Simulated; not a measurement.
**HfZr2Te6: one candidate of a structure search**

Aim: relax a trial structure of HfZr2Te6 and see where it ends.

Program: an electronic-structure code. Level of theory: DFT PBE, scalar-relativistic, plane waves, PAW. These are calculated values, not measurements.

## (1) The system as given

The structure is trigonal, space group P-3m1 (No. 164). The conventional cell has a = 3.849 Å, b = 3.849 Å, c = 20.337 Å, α = 90.00°, β = 90.00°, γ = 120.00°. Around Zr (site symmetry 3m) lie 6 Te at 2.78 Å. Hf (site symmetry -3m) has 6 Te at 2.78 Å as nearest neighbours. Te (site symmetry 3m) has 3 Zr at 2.78 Å as nearest neighbours. Te (site symmetry 3m) is surrounded by 3 Hf at 2.78 Å.

Structure file:

```cif
data_structure
_symmetry_space_group_name_H-M 'P 1'
_symmetry_Int_Tables_number 1
_cell_length_a 3.8486
_cell_length_b 3.8486
_cell_length_c 20.3372
_cell_angle_alpha 90.000
_cell_angle_beta 90.000
_cell_angle_gamma 120.000
_cell_volume 260.87
loop_
_atom_site_label
_atom_site_type_symbol
_atom_site_fract_x
_atom_site_fract_y
_atom_site_fract_z
_atom_site_occupancy
Zr1 Zr 0.00000 0.00000 0.83333 1
Zr2 Zr 0.00000 0.00000 0.16667 1
Hf1 Hf 0.00000 0.00000 0.50000 1
Te1 Te 0.33333 0.66667 0.91577 1
Te2 Te 0.33333 0.66667 0.24910 1
Te3 Te 0.33333 0.66667 0.58243 1
Te4 Te 0.66667 0.33333 0.08423 1
Te5 Te 0.66667 0.33333 0.41757 1
Te6 Te 0.66667 0.33333 0.75090 1
```

The start is an ordering of an alloy on its end members' structure types: elements ordered on the sites of the HfTe2 type, Hf/Zr on Hf (P-3m1, No. 164).

## (2) The guess as it stands, on a coarse mesh

The input, input.yaml:

```yaml
crystal:
  lattice:
    - [3.84859036, 0.0, 0.0]
    - [-1.92429518, 3.33297702, 0.0]
    - [0.0, 0.0, 20.33715282]
  atoms:
    - { symbol: Zr, position: [0.0, 0.0, 0.83333333] }
    - { symbol: Zr, position: [0.0, 0.0, 0.16666667] }
    - { symbol: Hf, position: [0.0, 0.0, 0.5] }
    - { symbol: Te, position: [0.33333333, 0.66666667, 0.91576688] }
    - { symbol: Te, position: [0.33333333, 0.66666667, 0.24910022] }
    - { symbol: Te, position: [0.33333333, 0.66666667, 0.58243355] }
    - { symbol: Te, position: [0.66666667, 0.33333333, 0.08423312] }
    - { symbol: Te, position: [0.66666667, 0.33333333, 0.41756645] }
    - { symbol: Te, position: [0.66666667, 0.33333333, 0.75089978] }
basis:
  ecutwfc: 420
kpoints:
  mp_grid: { grid: [6, 6, 1] }
hamiltonian:
  xc: pbe
scf:
  occupations: { method: gaussian, width: 0.1 }
  lower_state_search: "off"
output:
  forces: true
  stress: true
  eigenvalues: true
```

Launch:

```bash
dft run input.yaml --threads 1 --pin off --max-ram 2560MiB --backend cpu --events-out ev --progress --plain --runs-dir out
```

The log of the run, shortened:

```text
Warning: RAYON_NUM_THREADS=1 ignored (pool sized by the plan → 1); use --threads N
[...]
Pseudopotentials: kind: paw
Pseudopotential: Zr, paw, valence charge 12, recommended cutoff 420 eV (normal), Zr.paw
Pseudopotential: Hf, paw, valence charge 26, recommended cutoff 420 eV (normal), Hf.paw
Pseudopotential: Te, paw, valence charge 16, recommended cutoff 420 eV (normal), Te.paw
Functional definition: PBE
[...]
Crystal: 9 atoms, lattice volume = 260.870 Å³
Basis set: ecut = 420 eV, 5071 PW (Γ), exchange–correlation on 54×54×288 points (8 copies of the dense FFT grid, shifted against one another)
Bands: 88, of which v1, the nominal top of the filled ones, is band 73 counted from 1 (72 counted from 0)
[...]
Entropy (-TS):   -0.026048 eV (-2.894 meV/atom)
Fermi energy:    10.861840 eV
[...]
--- Forces (eV/Å), atoms counted from 1 ---
  atom   1  Zr     0.00000000     0.00000000     0.01201005
  atom   2  Zr     0.00000000    -0.00000000    -0.01201005
  atom   3  Hf     0.00000000    -0.00000000     0.00000000
  atom   4  Te    -0.00000000     0.00000000     1.78925105
  atom   5  Te    -0.00000000     0.00000000     1.78292489
  atom   6  Te     0.00000000     0.00000000     1.55509743
  atom   7  Te     0.00000000    -0.00000000    -1.78925105
  atom   8  Te     0.00000000    -0.00000000    -1.55509743
[...]
--- Stress (GPa, compression-positive) ---
        8.899170      -0.000000      -0.000000
        0.000000       8.899170       0.000000
       -0.000000      -0.000000      10.674699
  P = ⅓ Tr σ = 9.4910 GPa (94.910 kbar)
--- Band table (eV; the first three rows and the last of 7) ---
[...]
```

Run time: 10 s. Hardware: 1 thread of Intel Xeon Platinum 8259CL at 2.50GHz (Skylake/Cascade Lake), shared host; peak memory 0.64 GiB.

Read-out: pressure 9.5 GPa, largest force 1.79 eV/Å, gap on this mesh none (metal). A cheap, loose relaxation comes first.

(Continued in part 2 of 4.)
